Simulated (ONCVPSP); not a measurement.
**Tellurium: generating and testing an ONCV potential**

Task: generate the file, and judge it by its errors in other configurations, its logarithmic derivatives, its ghosts and its cutoff.

Method: ONCVPSP 4.0.1.1 (patched build), PBEsol, scalar-relativistic.

## (1) The atom and the settings

Typed settings, in words:

- element: tellurium (Te, Z = 52)
- type: optimised norm-conserving Vanderbilt (ONCV)
- frozen core: [Kr]
- valence charge: 16
- reference configuration: 4d10 5s2 5p4
- partial waves: 5s: rc 1.95 bohr, ncon 4, nbas 9, qcut 3.1 1/bohr, 2 projectors, debl 3.8 Ha; 5p: rc 1.60 bohr, ncon 4, nbas 7, qcut 5.2 1/bohr, 2 projectors, debl 2 Ha; 4d: rc 1.00 bohr, ncon 4, nbas 7, qcut 11.5 1/bohr, 2 projectors, debl 2.3 Ha
- local potential: polynomial inside 0.90 bohr (lpopt 1, dvloc0 -1 Ha)
- core correction: Teter function, fcfact 4, rcfact 1.15

## (2) Generating the potential

The input, Te.dat:

```
# ATOM AND REFERENCE CONFIGURATION
# atsym  z   nc   nv     iexc    psfile
  Te 52.00    8    3  -116133      upf
#
#   n    l    f
    1    0    2.00
    2    0    2.00
    2    1    6.00
    3    0    2.00
    3    1    6.00
    3    2   10.00
    4    0    2.00
    4    1    6.00
    4    2   10.00
    5    0    2.00
    5    1    4.00
#
# PSEUDOPOTENTIAL AND OPTIMIZATION
# lmax
    2
#
#   l,   rc,      ep,       ncon, nbas, qcut
    0    1.95    0.00    4    9    3.10
    1    1.60    0.00    4    7    5.20
    2    1.00    0.00    4    7   11.50
#
# LOCAL POTENTIAL
# lloc, lpopt,  rc(5),   dvloc0
    4    1    0.90   -1.00
#
# VANDERBILT-KLEINMAN-BYLANDER PROJECTORs
# l, nproj, debl
    0    2    3.80
    1    2    2.00
    2    2    2.30
#
# MODEL CORE CHARGE
# icmod, fcfact, rcfact
    3    4.00    1.15
#
# LOG DERIVATIVE ANALYSIS
# epsh1, epsh2, depsh
   -3.00    5.00    0.02
#
# OUTPUT GRID
# rlmax, drl
    6.00    0.01
#
# TEST CONFIGURATIONS
# ncnf
    4
# nvcnf
#   n    l    f
    3
    4    2   10.00
    5    0    2.00
    5    1    3.00
#
    3
    4    2   10.00
    5    0    2.00
    5    1    2.00
#
    3
    4    2   10.00
    5    0    2.00
    5    1    1.00
#
    3
    4    2   10.00
    5    0    1.00
    5    1    4.00
#
```

Started as:

```
$ oncvpsp.x < Te.dat > Te.out
```

Output in Te.out (without the consistency checks and plot data):

```text
ONCVPSP  (Optimized Norm-Conservinng Vanderbilt PSeudopotential)
scalar-relativistic version 4.0.1.1, modified

#   n    l    f        energy (Ha)
    1    0    2.00    -1.1617664E+03
    2    0    2.00    -1.7816620E+02
    2    1    6.00    -1.5996305E+02
    3    0    2.00    -3.5446442E+01
    3    1    6.00    -2.9530318E+01
    3    2   10.00    -2.0579464E+01
    4    0    2.00    -6.0322606E+00
    4    1    6.00    -4.1979854E+00
    4    2   10.00    -1.5283290E+00
    5    0    2.00    -5.5683055E-01
    5    1    4.00    -2.1931859E-01

Reference configufation results
  iterations    25
  all-electron total energy (Ha)   -6.79158533D+03

Begin loop to  construct optimized pseudo wave functions
and semi-local pseudopoentials for all angular momenta

   Wellstate for l =  0  n =  7
     eigenvalue =   3.2432
     asymptotic potential =   3.7432
     half-point radius =  3.2070

Calculating optimized projector #   1

 for l=   0

    Fraction of norm inside rc  0.472227
    Optimizing pswf for qcut=   3.11 a_B^-1,  ecut=   4.84 Ha
    Residual kinetic energy error=  9.06D-03 Ha

    Energy error per electron        Cutoff
         Ha          eV             Ha
         0.01000     0.27211        4.78
         0.00100     0.02721       32.49
         0.00010     0.00272       60.63
         0.00001     0.00027       71.64

Calculating optimized projector #   2

 for l=   0

    Fraction of norm inside rc  0.121892
    Optimizing pswf for qcut=   3.11 a_B^-1,  ecut=   4.84 Ha
    Residual kinetic energy error=  2.59D-01 Ha

    Energy error per electron        Cutoff
         Ha          eV             Ha
         0.01000     0.27211       15.59
         0.00100     0.02721       67.58
         0.00010     0.00272       80.24
         0.00001     0.00027       89.50

   Wellstate for l =  1  n =  6
     eigenvalue =   1.7807
     asymptotic potential =   2.2807
     half-point radius =  2.9131

Calculating optimized projector #   1

 for l=   1

    Fraction of norm inside rc  0.113480
    Optimizing pswf for qcut=   5.20 a_B^-1,  ecut=  13.52 Ha
    Residual kinetic energy error=  6.19D-03 Ha

    Energy error per electron        Cutoff
         Ha          eV             Ha
         0.01000     0.27211       10.58
         0.00100     0.02721       48.77
         0.00010     0.00272       60.03
         0.00001     0.00027       89.61

Calculating optimized projector #   2

 for l=   1

    Fraction of norm inside rc  0.163532
    Optimizing pswf for qcut=   5.20 a_B^-1,  ecut=  13.52 Ha
    Residual kinetic energy error=  8.20D-03 Ha

    Energy error per electron        Cutoff
         Ha          eV             Ha
         0.01000     0.27211       12.45
         0.00100     0.02721       66.56
         0.00010     0.00272       81.51
         0.00001     0.00027      111.22

   Wellstate for l =  2  n =  5
     eigenvalue =   0.7717
     asymptotic potential =   1.2717
     half-point radius =  2.8226

Calculating optimized projector #   1

 for l=   2

    Fraction of norm inside rc  0.590584
    Optimizing pswf for qcut=  11.50 a_B^-1,  ecut=  66.14 Ha
    Residual kinetic energy error=  4.03D-05 Ha

    Energy error per electron        Cutoff
         Ha          eV             Ha
         0.01000     0.27211       42.56
         0.00100     0.02721       53.36
         0.00010     0.00272       62.54
         0.00001     0.00027       97.21

Calculating optimized projector #   2

 for l=   2

    Fraction of norm inside rc  0.073140
    Optimizing pswf for qcut=  11.50 a_B^-1,  ecut=  66.14 Ha
    Residual kinetic energy error=  2.64D-05 Ha

    Energy error per electron        Cutoff
         Ha          eV             Ha
         0.01000     0.27211       36.12
         0.00100     0.02721       48.80
         0.00010     0.00272       60.08
         0.00001     0.00027       71.40

Construct Vanderbilt / Kleinmman-Bylander projectors

B matrix Hermiticity error, ll=   0
   1   2   -3.3944E-04

  Orthonormal projector coefficients  1.6545E+01  2.7179E+00

B matrix Hermiticity error, ll=   1
   1   2    1.4403E-04

  Orthonormal projector coefficients -1.0564E+02  5.8354E+00

B matrix Hermiticity error, ll=   2
   1   2    4.2956E-04

  Orthonormal projector coefficients  1.3089E+00  3.8010E-01

Model core correction analysis
  based on d2Exc/dn_idn_j

d2excae - all-electron derivatives

   -2.451203D-02   -6.577023D-03   -3.262883D-03
   -6.576760D-03   -2.410649D-02   -1.941841D-02
   -3.262838D-03   -1.941838D-02   -2.056578D-02

d2excps - pseudofunction derivatives with no core correction

   -3.973956D-02   -8.385741D-03   -3.990911D-03
   -8.385586D-03   -2.419843D-02   -1.952967D-02
   -3.990936D-03   -1.952975D-02   -2.058787D-02

rms 2nd derivative error    5.158755E-03

rmatch, rhocmatch    0.8153   19.1851

Teter function model core charge with specified parameters

d2excps - pseudofunction derivatives with core correction

   -3.277746D-02   -8.116119D-03   -3.861166D-03
   -8.115951D-03   -2.419858D-02   -1.952883D-02
   -3.861182D-03   -1.952891D-02   -2.058715D-02

rms 2nd derivative error    2.863651E-03

Pseudoatom total energy  -95.102667

Diagnostic tests using Vanderbilt-Kleinman-Bylander pseudopotentials
  1 or more projectors used as specified by nproj input data

   l    rcore       rmatch      e in        delta e   norm test  slope test

   0   1.9527258   2.0120148  -0.5568305  -0.0000032   1.0000508   1.0000677
   0   1.9527258   2.0120148   3.2431695   0.0000585   1.0003386   1.0003386

   1   1.6029055   1.6515731  -0.2193186   0.0000062   1.0000491   1.0000385
run_diag: lschvkbbe ERROR   2   2   1  60  1.78068141E+00  1.55261327E+00
   1   1.6029055   1.6515731   1.7806814  -0.2280681   0.0553272   0.0737431

   2   1.0052299   1.0357509  -1.5283290   0.0000173   1.0002289   1.0002978
   2   1.0052299   1.0357509   0.7716710   0.0000757   1.0005049   1.0005049

 Testing for bound ghosts
   n   l    E NL Schr. Eq   E Basis Diag.   E Cutoff

       0                       -4.745902     91.13  WARNING - GHOST(-)
   1   0       -0.556834       -0.555860     91.13

       1                      -83.312491     85.22  WARNING - GHOST(-)
       1                       -2.994559     85.22  WARNING - GHOST(-)
   2   1       -0.219312       -0.184500     85.22

   3   2       -1.528312       -1.524665    255.20

 Testing for highly-localized positive-energy ghosts
       l    <radius>/rc     E Basis Diag.   E Cutoff

       1        0.746869       28.231949     85.22  WARNING - GHOST(+)

Test configuration 0

   n   l     f        eae           eps        diff
   1   0  2.0000-1161.76642909
   2   0  2.0000 -178.16619821
   2   1  6.0000 -159.96304840
   3   0  2.0000  -35.44644154
   3   1  6.0000  -29.53031776
   3   2 10.0000  -20.57946403
   4   0  2.0000   -6.03226061
   4   1  6.0000   -4.19798541
   4   2 10.0000   -1.52832897   -1.52831171    1.73D-05
   5   0  2.0000   -0.55683055   -0.55683371   -3.16D-06
   5   1  4.0000   -0.21931859   -0.21931239    6.19D-06

    Total energies and differences
      AE_ref= -6.79158533D+03  AE_tst= -6.79158533D+03  dif=  0.00D+00
      PS_ref= -9.51026668D+01  PS_tst= -9.51026668D+01  dif=  4.26D-14
      PSP excitation error= -4.26D-14

Test configuration 1

   n   l     f        eae           eps        diff
   1   0  2.0000-1162.10345544
   2   0  2.0000 -178.50159570
   2   1  6.0000 -160.29864347
   3   0  2.0000  -35.78112961
   3   1  6.0000  -29.86502261
   3   2 10.0000  -20.91416121
   4   0  2.0000   -6.36556080
   4   1  6.0000   -4.53111289
   4   2 10.0000   -1.86043417   -1.85941604    1.02D-03
   5   0  2.0000   -0.86388024   -0.86391472   -3.45D-05
   5   1  3.0000   -0.50409765   -0.50413395   -3.63D-05

    Total energies and differences
      AE_ref= -6.79158533D+03  AE_tst= -6.79122691D+03  dif=  3.58D-01
      PS_ref= -9.51026668D+01  PS_tst= -9.47441355D+01  dif=  3.59D-01
      PSP excitation error= -1.06D-04

Test configuration 2

   n   l     f        eae           eps        diff
   1   0  2.0000-1162.49272578
   2   0  2.0000 -178.88773665
   2   1  6.0000 -160.68514800
   3   0  2.0000  -36.16585717
   3   1  6.0000  -30.24977975
   3   2 10.0000  -21.29891717
   4   0  2.0000   -6.74737322
   4   1  6.0000   -4.91252583
   4   2 10.0000   -2.23979737   -2.23686401    2.93D-03
   5   0  2.0000   -1.20542703   -1.20550024   -7.32D-05
   5   1  2.0000   -0.82163710   -0.82171173   -7.46D-05

    Total energies and differences
      AE_ref= -6.79158533D+03  AE_tst= -6.79056655D+03  dif=  1.02D+00
      PS_ref= -9.51026668D+01  PS_tst= -9.40835453D+01  dif=  1.02D+00
      PSP excitation error= -3.39D-04

Test configuration 3

   n   l     f        eae           eps        diff
   1   0  2.0000-1162.92594239
   2   0  2.0000 -179.31613391
   2   1  6.0000 -161.11409459
   3   0  2.0000  -36.59202126
   3   1  6.0000  -30.67598767
   3   2 10.0000  -21.72513572
   4   0  2.0000   -7.16884052
   4   1  6.0000   -5.33331845
   4   2 10.0000   -2.65736727   -2.65132676    6.04D-03
   5   0  2.0000   -1.57266683   -1.57266977   -2.94D-06
   5   1  1.0000   -1.16369670   -1.16367556    2.11D-05

    Total energies and differences
      AE_ref= -6.79158533D+03  AE_tst= -6.78957591D+03  dif=  2.01D+00
      PS_ref= -9.51026668D+01  PS_tst= -9.30925991D+01  dif=  2.01D+00
      PSP excitation error= -6.49D-04

Test configuration 4

   n   l     f        eae           eps        diff
   1   0  2.0000-1162.15684559
   2   0  2.0000 -178.55422635
   2   1  6.0000 -160.35106618
   3   0  2.0000  -35.83453595
   3   1  6.0000  -29.91838609
   3   2 10.0000  -20.96746848
   4   0  2.0000   -6.41824801
   4   1  6.0000   -4.58337397
   4   2 10.0000   -1.91052164   -1.91148779   -9.66D-04
   5   0  1.0000   -0.89259691   -0.89298160   -3.85D-04
   5   1  4.0000   -0.52673915   -0.52678939   -5.02D-05

    Total energies and differences
      AE_ref= -6.79158533D+03  AE_tst= -6.79086409D+03  dif=  7.21D-01
      PS_ref= -9.51026668D+01  PS_tst= -9.43811324D+01  dif=  7.22D-01
      PSP excitation error= -2.88D-04
```

It took 5 s on 1 thread of AMD EPYC 7B13, shared host.

All-electron and pseudo partial waves u(r) = r·R(r), from the program's wave files:

```csv
r (bohr),4d AE,4d PS
0.098,-0.3444,0.0114
0.195,-0.5962,0.0818
0.292,-0.3411,0.2378
0.390,0.1267,0.4652
0.488,0.5613,0.7125
0.585,0.8670,0.9207
0.682,1.0402,1.0552
0.780,1.1060,1.1088
0.878,1.0959,1.0958
0.975,1.0390,1.0388
1.072,0.9565,0.9563
1.170,0.8617,0.8615
1.268,0.7647,0.7645
1.365,0.6721,0.6720
1.463,0.5851,0.5850
1.560,0.5071,0.5070
1.658,0.4367,0.4366
1.755,0.3752,0.3751
1.852,0.3215,0.3214
1.950,0.2743,0.2743
2.047,0.2340,0.2339
2.145,0.1989,0.1989
2.242,0.1691,0.1691
2.340,0.1434,0.1434
2.438,0.1215,0.1215
2.535,0.1030,0.1030
```

Densities times 4π (e/bohr³); a dash where the program caps the true core:

```csv
r (bohr),pseudo valence,true core,model core
0.098,0.2211,–,74.13
0.292,6.818,–,56.31
0.488,21.59,85.66,31.81
0.682,24.33,32.19,13.03
0.878,16.12,14.39,3.521
1.072,8.588,5.135,0.5419
1.268,4.351,1.6,0.02494
1.463,2.462,0.4731,0.0006954
1.658,1.628,0.1365,0.001024
1.852,1.16,0.03919,6.894e-06
2.047,0.8479,0.01117,7.339e-05
2.242,0.625,0.00319,1.279e-05
2.438,0.4595,0.0009079,4.392e-06
```

## (3) Transferability, from the output's test configurations

Energies count from the reference configuration 4d10 5s2 5p4; the error is all-electron less pseudo.

```tsv
valence configuration	charge	ΔE all-electron (eV)	error AE − PS (meV)
4d10 5s2 5p3	+1	9.753	-2.9
4d10 5s2 5p2	+2	27.722	-9.2
4d10 5s2 5p1	+3	54.679	-18
4d10 5s1 5p4	+1	19.626	-7.8
```

## (4) Does it scatter like the atom?

Taken from the files of the generation run. The phase is arctan(r·R′/R) of the radial function R, unwrapped, with energies in Ha. A pole is an energy at which the radial function vanishes at the test radius. The pseudo phase is shifted by a multiple of π to meet the all-electron one at the reference energy. Levels narrower than the energy grid can be missing from the poles. The last column is the largest difference on the grid between −0.5 and +0.5 Ha.

| channel | radius (bohr) | reference (Ha) | poles AE | poles PS | window around the reference with phases within 0.05 rad (Ha) | largest difference near zero (rad) |
| --- | --- | --- | --- | --- | --- | --- |
| s | 1.98 | -0.56 | 1.31 | 1.30 | below 4.3 | 0.000 |
| p | 1.62 | -0.22 | none | -2.90 | above -2.4 | 0.001 |
| d | 1.02 | -1.53 | 2.86 | 2.86 | the whole range | 0.000 |

Phases (rad) along the scan:

```csv
E (Ha),p AE,p PS,s AE,s PS
-2.98,1.308,1.751,1.215,1.214
-2.54,1.251,1.328,1.144,1.142
-2.10,1.188,1.216,1.022,1.020
-1.66,1.107,1.119,0.775,0.773
-1.22,0.991,0.996,0.184,0.182
-0.78,0.809,0.811,-0.691,-0.692
-0.34,0.498,0.499,-1.149,-1.149
0.10,0.000,0.000,-1.349,-1.349
0.54,-0.542,-0.541,-1.457,-1.458
0.98,-0.908,-0.908,-1.529,-1.529
1.42,-1.121,-1.121,-1.583,-1.584
1.86,-1.251,-1.251,-1.632,-1.633
2.30,-1.336,-1.336,-1.681,-1.681
2.74,-1.397,-1.397,-1.737,-1.738
3.18,-1.444,-1.442,-1.814,-1.814
3.62,-1.480,-1.478,-1.940,-1.941
4.06,-1.511,-1.507,-2.206,-2.220
4.50,-1.537,-1.532,-2.930,-3.048
4.94,-1.561,-1.554,-3.887,-4.030
```

## (5) Plane-wave cutoff and ghosts

Read off the output, the cutoffs (Ha) at which the residual kinetic energy of the hardest occupied pseudo-wave falls to 1 and 0.1 mHa per electron: 53 Ha and 63 Ha.

The program's own ghost test: GHOST(-) flagged for s at -129.1 eV, p at -2267.0 eV, p at -81.5 eV; GHOST(+) flagged for p at 768.2 eV.

Cutoff (Ha) at which the first wave of each channel reaches a given error (Ha per electron):

```csv
error,s,p,d
1.0e-02,4.8,10.6,42.6
3.2e-03,10.2,25.9,48.2
1.0e-03,32.5,48.8,53.4
3.2e-04,54.9,55.2,58.0
1.0e-04,60.6,60.0,62.5
3.2e-05,64.7,76.2,68.1
1.0e-05,71.6,89.6,97.2
```

## (6) Results

```
                                                quantity                                              value
  cutoffs for 1 and 0.1 mHa per electron, occupied waves                                    53 Ha and 63 Ha
                                            bound ghosts  s at -129.14 eV, p at -2267.05 eV, p at -81.49 eV
                                          GHOST(+) flags                                        p at 768 eV
                            largest test error (AE − PS)                          -18 meV, for 4d10 5s2 5p1
largest phase difference near zero energy, channels read                                          0.001 rad
 rms error of d²Exc/dn², without and with the model core                                  5.16 and 2.86 mHa
```

What this shows: A bound ghost (s, p) makes it unfit for use: electrons can fall into a state that the atom doesn't have. The worst unpolarised test, 4d10 5s2 5p1, is off by 18 meV on 54.7 eV; by total energies transferability rates as good. Atomic tests can pass in spite of a ghost, since they solve only for the levels asked. By its cutoff, 53 Ha for the looser tolerance, it is hard. Near zero energy the phases of the channels with partial waves agree within 0.001 rad. The pseudo curves have a pole with no partner nearby in the atom's: p at -2.90 Ha. The program also flags highly localised states, GHOST(+) (p).
